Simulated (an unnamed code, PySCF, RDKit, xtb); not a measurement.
**Which structure has the formula C2H6F2Si?**

Task: start from the formula C2H6F2Si, draw up candidate structures, narrow them down in stages, and characterise the one that lies lowest at 298.15 K.

The funnel: GFN2-xTB relaxations, single points with a density functional, relaxations at B3LYP/6-31G*, harmonic vibrations, and a last energy at a higher level. All values are calculated.

6 further runs of the same task are left out: 6 set aside as unsound or not needed.

## 1. Candidates

All bonding patterns within simple valence rules are listed by program: one Lewis structure each, at most two rings and one unusual centre or charged pair. O–O, O–halogen and N–halogen bonds and N–N–N chains are not drawn. That gives 10 candidates.

```tsv
label	SMILES	spin
c054	FC[SiH2]CF	singlet
c144	FC[C@H](F)[SiH3]	singlet
c224	C[Si](C)(F)F	singlet
c303	C[Si@H](F)CF	singlet
c360	CC(F)(F)[SiH3]	singlet
c444	FC(F)C[SiH3]	singlet
c535	C[C@H](F)[SiH2]F	singlet
c733	CC[SiH](F)F	singlet
c912	C[SiH2]C(F)F	singlet
c978	FCC[SiH2]F	singlet
```

Candidates are built by distance geometry, with a force field where one applies, in up to four conformers (letters a to d). 2 starts with atoms placed at random are added, to find patterns that the rules miss.

## 2. Cheap relaxation of all starts

All 26 starts are relaxed the same way. One of them, c978b (enumerated, embedded by distance geometry and MMFF94), in full:

The input, start.xyz:

```xyz
11
c978b
C      0.634509     0.038729     0.342370
C      0.390349    -0.884831     1.487737
F     -0.550017     0.628633    -0.033054
F     -0.619990    -3.339609     2.432663
Si    -0.651742    -2.408906     1.134950
H      1.298876     0.817148     0.616368
H      1.051892    -0.482802    -0.598466
H      1.355018    -1.228247     1.868623
H     -0.111033    -0.304643     2.268130
H     -2.047477    -1.991915     0.801919
H     -0.102854    -3.096263    -0.004375
```

Command:

```bash
$ xtb start.xyz --gfn 2 --opt
```

Output, cut to the lines that bear on the results:

```text
* xtb version 6.7.1
[...]
          :  # basis functions                  32          :
[...]
          :  # electrons                        32          :
[...]
          :  Hamiltonian                  GFN2-xTB          :
[...]
          :  net charge                          0          :
          :  unpaired electrons                  0          :
[...]
   *** convergence criteria satisfied after 13 iterations ***
[...]
   *** GEOMETRY OPTIMIZATION CONVERGED AFTER 10 ITERATIONS ***
[...]
   *** convergence criteria satisfied after 3 iterations ***
[...]
         ::                     SUMMARY                     ::
         :::::::::::::::::::::::::::::::::::::::::::::::::::::
         :: total energy             -18.599381588094 Eh    ::
         :: gradient norm              0.000193267918 Eh/a0 ::
         :: HOMO-LUMO gap              6.133475505326 eV    ::
         ::.................................................::
         :: SCC energy               -18.730066250961 Eh    ::
         :: -> isotropic ES            0.041055742875 Eh    ::
         :: -> anisotropic ES          0.000763142578 Eh    ::
         :: -> anisotropic XC         -0.002054978212 Eh    ::
         :: -> dispersion             -0.005454917953 Eh    ::
         :: repulsion energy           0.130684662867 Eh    ::
         :: add. restraining           0.000000000000 Eh    ::
         :: total charge               0.000000000000 e     ::
         :::::::::::::::::::::::::::::::::::::::::::::::::::::
[...]
        16        2.0000           -0.4188536             -11.3976 (HOMO)
        17                         -0.1934525              -5.2641 (LUMO)
[...]
     #   Z          covCN         q      C6AA      α(0)
     1   6          3.623     0.106    19.257     6.325
     2   6          3.700    -0.169    23.969     7.002
     3   9          0.784    -0.266    11.941     4.082
     4   9          0.705    -0.281    12.118     4.110
     5  14          3.437     0.552   102.518    19.777
     6   1          0.924     0.046     2.365     2.405
     7   1          0.924     0.038     2.475     2.460
     8   1          0.924     0.041     2.442     2.444
     9   1          0.924     0.047     2.353     2.399
    10   1          0.921    -0.050     4.085     3.161
    11   1          0.920    -0.064     4.466     3.305
[...]
     #   Z sym  total        # sym  WBO       # sym  WBO       # sym  WBO
 ---------------------------------------------------------------------------
     1   6      3.897 --     2      1.027     7      0.978     6      0.971
                             3      0.931
     2   6      3.972 --     1      1.027     9      0.978     8      0.975
                             5      0.876
     3   9      0.992 --     1      0.931
     4   9      1.177 --     5      1.082
     5  14      3.757 --     4      1.082    10      0.893    11      0.891
                             2      0.876
     6   1      0.998 --     1      0.971
     7   1      0.999 --     1      0.978
     8   1      0.998 --     2      0.975
     9   1      0.998 --     2      0.978
    10   1      0.998 --     5      0.893
[...]
molecular dipole:
                 x           y           z       tot (Debye)
 q only:        0.424      -0.159      -0.200
   full:        0.709       0.134      -0.184       1.894
molecular quadrupole (traceless):
[...]
          | TOTAL ENERGY              -18.599381588094 Eh   |
          | GRADIENT NORM               0.000193267918 Eh/α |
          | HOMO-LUMO GAP               6.133475505326 eV   |
           -------------------------------------------------
[...]
```

Hardware: 1 thread of Arm Neoverse V1, shared host.

## 3. Distinct minima at GFN2-xTB

26 of the 26 relaxations converged. 26 distinct structures remain, the lowest 22 here:

```tsv
label	start	SMILES after	spin	energy (kcal/mol)
c733a	drawn	CC[SiH](F)F	singlet	0.0
c224a	drawn	C[Si](C)(F)F	singlet	5.9
c978b	drawn	FCC[SiH2]F	singlet	37.8
c978a	drawn	FCC[SiH2]F	singlet	38.2
c978c	drawn	FCC[SiH2]F	singlet	38.3
c978d	drawn	FCC[SiH2]F	singlet	39.6
c535a	drawn	C[C@H](F)[SiH2]F	singlet	39.7
c535c	drawn	C[C@H](F)[SiH2]F	singlet	40.5
c535b	drawn	C[C@H](F)[SiH2]F	singlet	40.5
c303a	drawn	C[Si@H](F)CF	singlet	47.2
c303c	drawn	C[Si@H](F)CF	singlet	48.0
c303b	drawn	C[Si@H](F)CF	singlet	48.1
c444b	drawn	FC(F)C[SiH3]	singlet	75.7
c444a	drawn	FC(F)C[SiH3]	singlet	75.8
c360a	drawn	CC(F)(F)[SiH3]	singlet	77.3
c144b	drawn	FC[C@H](F)[SiH3]	singlet	82.8
c144a	drawn	FC[C@H](F)[SiH3]	singlet	83.1
c144c	drawn	FC[C@H](F)[SiH3]	singlet	84.1
c912a	drawn	C[SiH2]C(F)F	singlet	85.6
c912b	drawn	C[SiH2]C(F)F	singlet	85.6
c054b	drawn	FC[SiH2]CF	singlet	91.8
c054d	drawn	FC[SiH2]CF	singlet	92.1
```

## 4. Second filter: single points

A choice of the minima (the low ones first, few conformers of a pattern, up to a cap) and the lowest that fell apart get a single point at r2SCAN-D4/def2-SVP on the tight-binding geometry, and one at HF/STO-3G for comparison. The lowest singlets are also tried as triplets at the same geometry (label ending in t). Within 40 kcal/mol but not screened, among others: c978c, c978d. The first, c733a:

The input, input.yaml:

```yaml
crystal:
  periodic: [false, false, false]
  atoms:
    - {symbol: C, position_ang: [-1.309781, -2.174584, -0.367734]}
    - {symbol: C, position_ang: [-0.652843, -1.089340, 0.489637]}
    - {symbol: F, position_ang: [-1.766275, 1.036482, -1.073652]}
    - {symbol: F, position_ang: [-3.113935, 0.320040, 0.882533]}
    - {symbol: Si, position_ang: [-1.592287, 0.551423, 0.442103]}
    - {symbol: H, position_ang: [-0.739680, -3.100251, -0.313655]}
    - {symbol: H, position_ang: [-2.321730, -2.375740, -0.023564]}
    - {symbol: H, position_ang: [-1.359628, -1.863759, -1.408557]}
    - {symbol: H, position_ang: [0.372978, -0.940163, 0.147764]}
    - {symbol: H, position_ang: [-0.581060, -1.445551, 1.519027]}
    - {symbol: H, position_ang: [-1.078797, 1.663990, 1.203799]}
basis:
  gaussian:
    orbitals: def2-SVP
hamiltonian:
  xc: r2scan
  dispersion: d4
scf:
  lower_state_search: "off"
```

Command:

```bash
$ dft run input.yaml --threads 1 --pin off --max-ram 2610MiB --events-out events.jsonl --progress --plain --runs-dir runs
```

Output, cut to the lines that bear on the results:

```text
Warning: RAYON_NUM_THREADS=1 ignored (pool sized by the plan → 1); use --threads N
Functional definition: r2SCAN
  name "r2SCAN"
[...]
1156 factors; their error is unknown
[...]
mean field -15474.05987007 eV, -568.6612115305 hartree, gradient 3.3e-6 eV, S^2 0.000000; 0 other end points of the search recorded, 0 dependent functions left out
reference -15474.05987959 eV, -568.6612118804 hartree; 25, 25 occupied and 79, 79 virtual orbitals, 1156 factors
Total energy: -15474.11007116 eV, -568.6630563867 hartree
Checks for a lower state left out: stability, starts, cluster_reference, orbital_swaps, neighbouring_geometries, increment
```

It took 3.9 s on 1 thread of Arm Neoverse V1, shared host; peak memory 0.12 GiB.

Relative energies in kcal/mol, each column from its lowest structure that stays in one piece:

```tsv
label	SMILES	spin	GFN2-xTB	HF/STO-3G	r2SCAN-D4/def2-SVP
c224a	C[Si](C)(F)F	singlet	5.9	0.0	0.0
c733a	CC[SiH](F)F	singlet	0.0	15.3	16.0
c978a	FCC[SiH2]F	singlet	38.2	39.5	67.3
c978b	FCC[SiH2]F	singlet	37.8	39.5	67.4
c535a	C[C@H](F)[SiH2]F	singlet	39.7	41.8	71.0
c036	F[SiH2]F.[CH]C	singlet	93.8	149.9	134.7
c224at	C[Si](C)(F)F	triplet	–	–	195.7
c733at	CC[SiH](F)F	triplet	–	–	198.7
c978at	FCC[SiH2]F	triplet	–	–	234.6
```

Measured from c224a, GFN2-xTB misplaces c535a by 37 kcal/mol against r2SCAN-D4/def2-SVP, so minima dropped on its energies alone could hide the lowest isomer.

## 5. Relaxing the best candidates

3 candidates are relaxed at B3LYP/6-31G* (chosen among the lowest in one piece). The first, c224a:

The input, input.yaml:

```yaml
crystal:
  periodic: [false, false, false]
  atoms:
    - symbol: C
      position_ang: [-0.707226, 0.816138, -0.420779]
    - symbol: C
      position_ang: [0.801731, -1.565009, 1.135931]
    - symbol: F
      position_ang: [-0.038748, 0.877210, 2.354689]
    - symbol: F
      position_ang: [-1.849335, -0.682631, 1.725761]
    - symbol: Si
      position_ang: [-0.436425, -0.144491, 1.178235]
    - symbol: H
      position_ang: [-1.439541, 1.605612, -0.271595]
    - symbol: H
      position_ang: [-1.073542, 0.174868, -1.216786]
    - symbol: H
      position_ang: [0.210053, 1.281438, -0.768974]
    - symbol: H
      position_ang: [1.794259, -1.223491, 0.856649]
    - symbol: H
      position_ang: [0.878688, -2.032921, 2.113983]
    - symbol: H
      position_ang: [0.506942, -2.332777, 0.427011]
basis:
  gaussian:
    orbitals: 6-31G_st_-spherical.json
hamiltonian:
  xc: {name: B3LYP}
scf:
  lower_state_search: off
relax:
  f_tol: 0.003
```

The basis set 6-31G* is read from a file made from the Basis Set Exchange's data (not shown).

Command:

```bash
$ dft run input.yaml --threads 1 --pin off --max-ram 2610MiB --events-out events.jsonl --progress --plain --runs-dir runs
```

Output, cut to the lines that bear on the results:

```text
Warning: RAYON_NUM_THREADS=1 ignored (pool sized by the plan → 1); use --threads N
[...]
Functional definition: B3LYP
  name "B3LYP"
[...]
977 factors; integrals over basis functions are off by at most 4.2e-4 eV
[...]
mean field -15487.44388024 eV, -569.1530648323 hartree, gradient 2.4e-6 eV, S^2 0.000000; 0 other end points of the search recorded, 0 dependent functions left out
[...]
reference -15487.44409459 eV, -569.1530727096 hartree; 25, 25 occupied and 61, 61 virtual orbitals, 977 factors
relax step   1: F+E_penalty+E_count = -15487.44388024 eV  Δ(F+E_penalty+E_count) = +0.000e0 eV  max|allowed force component| = 5.058e-1 eV/Å  Δτ_max = 0.0000 Å  (14 SCF iters, accepted)
[...]
relax step   6: F+E_penalty+E_count = -15487.50107300 eV  Δ(F+E_penalty+E_count) = -6.748e-6 eV  max|allowed force component| = 4.793e-3 eV/Å  Δτ_max = 0.0024 Å  (11 SCF iters, accepted)
[...]
Atom 2 at     0.013411     0.906172     2.348032 Å, force    -0.000089    -0.000135    -0.000142 eV/Å
Atom 3 at    -1.875463    -0.719526     1.695072 Å, force     0.000207     0.000120    -0.000012 eV/Å
Atom 4 at    -0.451735    -0.136007     1.206037 Å, force    -0.000034     0.000011     0.000028 eV/Å
Atom 5 at    -1.428548     1.592852    -0.274200 Å, force    -0.000071     0.000132    -0.000107 eV/Å
Atom 6 at    -1.053599     0.119319    -1.183521 Å, force    -0.000092     0.000007    -0.000163 eV/Å
Atom 7 at     0.245219     1.238053    -0.733930 Å, force     0.000060     0.000093    -0.000186 eV/Å
Atom 8 at     1.770641    -1.166806     0.837487 Å, force     0.000200    -0.000072     0.000050 eV/Å
Atom 9 at     0.872113    -2.030259     2.096790 Å, force     0.000045    -0.000196     0.000054 eV/Å
Atom 10 at     0.470992    -2.285470     0.390124 Å, force     0.000111    -0.000130    -0.000107 eV/Å
Dipole moment:     0.239235    -0.114468    -0.407059 e Å
Checks for a lower state left out: stability, starts, cluster_reference, orbital_swaps, neighbouring_geometries, increment
```

Run time: 25 s. Hardware: 1 thread of Arm Neoverse V1, shared host; peak memory 0.15 GiB.

Energy change by step (eV): 0.0000, -0.0435, -0.0567, -0.0568, -0.0572, -0.0572, -0.0572.

After the run. Bond lengths: C1–Si5 1.863 Å, C2–Si5 1.863 Å, F3–Si5 1.615 Å, F4–Si5 1.615 Å, C1–H6 1.095 Å, C1–H7 1.096 Å, C1–H8 1.096 Å, C2–H9 1.096 Å, C2–H10 1.095 Å, C2–H11 1.096 Å. Some angles: C1–Si5–C2 114.9°, C1–Si5–F3 108.9°, C1–Si5–F4 108.9°, C2–Si5–F3 108.9°, C2–Si5–F4 108.9°, F3–Si5–F4 105.8°, Si5–C1–H6 111.0°, Si5–C1–H7 111.0°, Si5–C1–H8 111.0°, Si5–C2–H9 111.0°.

## 6. The relaxed candidates

```tsv
label	spin	r2SCAN-D4/def2-SVP (kcal/mol)	B3LYP/6-31G*, relaxed (kcal/mol)	time
c224a	singlet	0.0	0.0	25 s
c733a	singlet	16.0	15.5	25 s
c978a	singlet	67.3	69.0	40 s
```

c224a: Bond lengths: C1–Si5 1.863 Å, C2–Si5 1.863 Å, F3–Si5 1.615 Å, F4–Si5 1.615 Å, C1–H6 1.095 Å, C1–H7 1.096 Å, C1–H8 1.096 Å, C2–H9 1.096 Å, C2–H10 1.095 Å, C2–H11 1.096 Å. Some angles: C1–Si5–C2 114.9°, C1–Si5–F3 108.9°, C1–Si5–F4 108.9°, C2–Si5–F3 108.9°, C2–Si5–F4 108.9°, F3–Si5–F4 105.8°, Si5–C1–H6 111.0°, Si5–C1–H7 111.0°, Si5–C1–H8 111.0°, Si5–C2–H9 111.0°.

c733a: Bond lengths: C1–C2 1.541 Å, C2–Si5 1.863 Å, F3–Si5 1.610 Å, F4–Si5 1.610 Å, C1–H6 1.096 Å, C1–H7 1.095 Å, C1–H8 1.095 Å, C2–H9 1.099 Å, C2–H10 1.099 Å, Si5–H11 1.482 Å. Some angles: C1–C2–Si5 114.1°, C2–Si5–F3 109.9°, C2–Si5–F4 109.9°, F3–Si5–F4 106.6°, C1–C2–H9 110.3°, C1–C2–H10 110.3°, Si5–C2–H9 108.0°, Si5–C2–H10 108.0°, C2–C1–H6 111.2°, C2–C1–H7 111.1°.

c978a: Bond lengths: C1–C2 1.524 Å, C1–F3 1.397 Å, C2–Si5 1.887 Å, F4–Si5 1.620 Å, C1–H6 1.097 Å, C1–H7 1.096 Å, C2–H8 1.098 Å, C2–H9 1.099 Å, Si5–H10 1.488 Å, Si5–H11 1.482 Å. Some angles: C1–C2–Si5 112.8°, C2–C1–F3 109.5°, C2–Si5–F4 108.2°, C1–C2–H8 109.3°, C1–C2–H9 110.1°, Si5–C2–H8 109.4°, Si5–C2–H9 108.3°, C2–C1–H6 112.1°, C2–C1–H7 110.9°, F3–C1–H6 107.6°.

## 7. Vibrations and thermal terms

The lowest few in one piece go on as finalists. Harmonic vibrations at B3LYP/6-31G* test each finalist and give the zero-point energy and the thermal terms. The first, c224a:

The input, input.yaml:

```yaml
crystal:
  periodic: [false, false, false]
  atoms:
    - {symbol: C, position_ang: [-0.694508, 0.788411, -0.393062]}
    - {symbol: C, position_ang: [0.778332, -1.532794, 1.125295]}
    - {symbol: F, position_ang: [0.013411, 0.906172, 2.348032]}
    - {symbol: F, position_ang: [-1.875463, -0.719526, 1.695072]}
    - {symbol: Si, position_ang: [-0.451735, -0.136007, 1.206037]}
    - {symbol: H, position_ang: [-1.428548, 1.592852, -0.274200]}
    - {symbol: H, position_ang: [-1.053599, 0.119319, -1.183521]}
    - {symbol: H, position_ang: [0.245219, 1.238053, -0.733930]}
    - {symbol: H, position_ang: [1.770641, -1.166806, 0.837487]}
    - {symbol: H, position_ang: [0.872113, -2.030259, 2.096790]}
    - {symbol: H, position_ang: [0.470992, -2.285470, 0.390124]}
basis:
  gaussian:
    orbitals: 6-31G_st_-spherical.json
hamiltonian:
  xc: {name: B3LYP}
scf:
  lower_state_search: "off"
phonons: {}
```

The basis set 6-31G* is read from a file made from the Basis Set Exchange's data (not shown).

Command:

```bash
$ dft run input.yaml --threads 1 --pin off --max-ram 2610MiB --events-out events.jsonl --progress --plain --runs-dir runs
```

Output, cut to the lines that bear on the results:

```text
Warning: RAYON_NUM_THREADS=1 ignored (pool sized by the plan → 1); use --threads N
[... 2 set-up lines as earlier in the session ...]
[...]
978 factors; integrals over basis functions are off by at most 4.3e-4 eV
[...]
mean field -15487.50107363 eV, -569.1551666507 hartree, gradient 2.2e-6 eV, S^2 0.000000; 0 other end points of the search recorded, 0 dependent functions left out
[...]
reference -15487.50129127 eV, -569.1551746486 hartree; 25, 25 occupied and 61, 61 virtual orbitals, 978 factors
[...]
978 factors; integrals over basis functions are off by at most 4.3e-4 eV
mean field -15487.50091470 eV, -569.1551608101 hartree, gradient 1.3e-6 eV, S^2 0.000000; 0 other end points of the search recorded, 0 dependent functions left out
[...]
reference -15487.50113233 eV, -569.1551688080 hartree; 25, 25 occupied and 61, 61 virtual orbitals, 978 factors
[...]
978 factors; integrals over basis functions are off by at most 4.2e-4 eV
[...]
Atom 4 at    -0.451735    -0.136007     1.206037 Å, force    -0.000051     0.000022     0.000025 eV/Å
Atom 5 at    -1.428548     1.592852    -0.274200 Å, force    -0.000077     0.000140    -0.000103 eV/Å
Atom 6 at    -1.053599     0.119319    -1.183521 Å, force    -0.000091     0.000008    -0.000166 eV/Å
Atom 7 at     0.245219     1.238053    -0.733930 Å, force     0.000067     0.000096    -0.000189 eV/Å
Atom 8 at     1.770641    -1.166806     0.837487 Å, force     0.000190    -0.000077     0.000052 eV/Å
Atom 9 at     0.872113    -2.030259     2.096790 Å, force     0.000043    -0.000192     0.000049 eV/Å
Atom 10 at     0.470992    -2.285470     0.390124 Å, force     0.000109    -0.000137    -0.000116 eV/Å
Dipole moment:     0.239235    -0.114469    -0.407059 e Å
Vibrations: 135.51 148.73 187.47 203.73 250.62 317.54 323.54 631.39 709.88 775.92 816.28 824.02 834.57 937.36 983.63 1345.45 1348.89 1489.73 1490.38 1497.18 1501.98 3051.67 3053.67 3124.38 3127.01 3132.08 3132.16 cm⁻¹, zero-point energy 2.192954 eV
Checks for a lower state left out: stability, starts, cluster_reference, orbital_swaps, neighbouring_geometries, increment
```

Wall time 3.5 min (1 thread of Arm Neoverse V1, shared host); peak memory 0.17 GiB.

## 8. Zero-point energy and free-energy terms

At 298.15 K and 1 atm, ideal gas, rigid rotor and harmonic oscillator:

```tsv
label	SMILES	spin	point group	lowest mode (cm⁻¹)	zero-point (kcal/mol)	G − E (kcal/mol)
c224a	C[Si](C)(F)F	singlet	C2v	136	50.6	31.6
c733a	CC[SiH](F)F	singlet	Cs	52	50.9	31.4
c978a	FCC[SiH2]F	singlet	C1	62	49.7	29.9
```

Chiral structures get −RT ln 2 for their mirror image.

## 9. Energies at the top level

Single points at CCSD(T)/def2-SVP + MP2/def2-TZVPP - MP2/def2-SVP on the refined geometries decide the order.

c224a, CCSD(T)/def2-SVP:

Changes to input.yaml since step 7:

```diff
@@ -16,7 +16,5 @@
   gaussian:
-    orbitals: 6-31G_st_-spherical.json
-hamiltonian:
-  xc: {name: B3LYP}
-scf:
-  lower_state_search: "off"
-phonons: {}
+    orbitals: def2-SVP
+correlation:
+  method: ccsd_t
+  frozen_orbitals: {H: 0, Si: 5, F: 1, C: 1}
```

Command:

```bash
$ dft run input.yaml --threads 1 --pin off --max-ram 2610MiB --events-out events.jsonl --progress --plain --runs-dir runs
```

Output, cut to the lines that bear on the results:

```text
Warning: RAYON_NUM_THREADS=1 ignored (pool sized by the plan → 1); use --threads N
Functional definition: HF
  name "HF"
[...]
1026 factors; integrals over basis functions are off by at most 1.6e-3 eV
[...]
mean field -15425.85549884 eV, -566.8897335618 hartree, gradient 2.5e-6 eV, S^2 0.000000; 0 other end points of the search recorded, 0 dependent functions left out
9 core orbitals not correlated: weight in the atoms' cores, before any rotation towards them, 1.000 or more for the frozen orbitals, at most 0.000 for the correlated occupied ones
reference -15425.85549884 eV, -566.8897335618 hartree; 16, 16 occupied and 79, 79 virtual orbitals, 1026 factors
second order -20.50764228 eV of doubles, -0.00000000 eV of singles
cycle   1  -21.11242585 eV  change   -6.0e-1 eV  update   9.4e-2
[...]
cycle   8  -21.66037867 eV  change    1.9e-5 eV  update   2.1e-5
perturbative correction -0.44336269 eV, -0.0162932784 hartree
Total energy: -15447.95924020 eV, -567.7020310744 hartree
```

Run time: 21 s. Hardware: 1 thread of Arm Neoverse V1, shared host; peak memory 0.47 GiB.

## 10. c224a at MP2/def2-TZVPP

Changes to input.yaml since step 9:

```diff
@@ -16,5 +16,5 @@
   gaussian:
-    orbitals: def2-SVP
+    orbitals: def2-TZVPP
 correlation:
-  method: ccsd_t
+  method: mp2
   frozen_orbitals: {H: 0, Si: 5, F: 1, C: 1}
```

Command:

```bash
$ dft run input.yaml --threads 1 --pin off --max-ram 2610MiB --events-out events.jsonl --progress --plain --runs-dir runs
```

Output:

```text
Warning: RAYON_NUM_THREADS=1 ignored (pool sized by the plan → 1); use --threads N
[... 2 set-up lines as earlier in the session ...]
  exchange = exact_x
  correlation = 0
1479 factors; integrals over basis functions are off by at most 1.0e-3 eV
mean field evaluation 1: about -15434.3029 eV, gradient 4.4e1 eV
mean field evaluation 2: about -15434.4767 eV, gradient 4.5e1 eV
mean field evaluation 4: about -15438.3124 eV, gradient 3.9e0 eV
mean field evaluation 8: about -15438.3738 eV, gradient 2.2e-1 eV
mean field -15438.37398517 eV, -567.3497794493 hartree, gradient 3.8e-6 eV, S^2 0.000000; 0 other end points of the search recorded, 0 dependent functions left out
9 core orbitals not correlated: weight in the atoms' cores, before any rotation towards them, 1.000 or more for the frozen orbitals, at most 0.000 for the correlated occupied ones
reference -15438.37398517 eV, -567.3497794493 hartree; 16, 16 occupied and 225, 225 virtual orbitals, 1479 factors
second order -26.49822482 eV of doubles, -0.00000000 eV of singles
Total energy: -15464.87220999 eV, -568.3235712502 hartree
```

It took 12 s on 1 thread of Arm Neoverse V1, shared host; peak memory 0.55 GiB.

(Continued in part 2 of 2.)
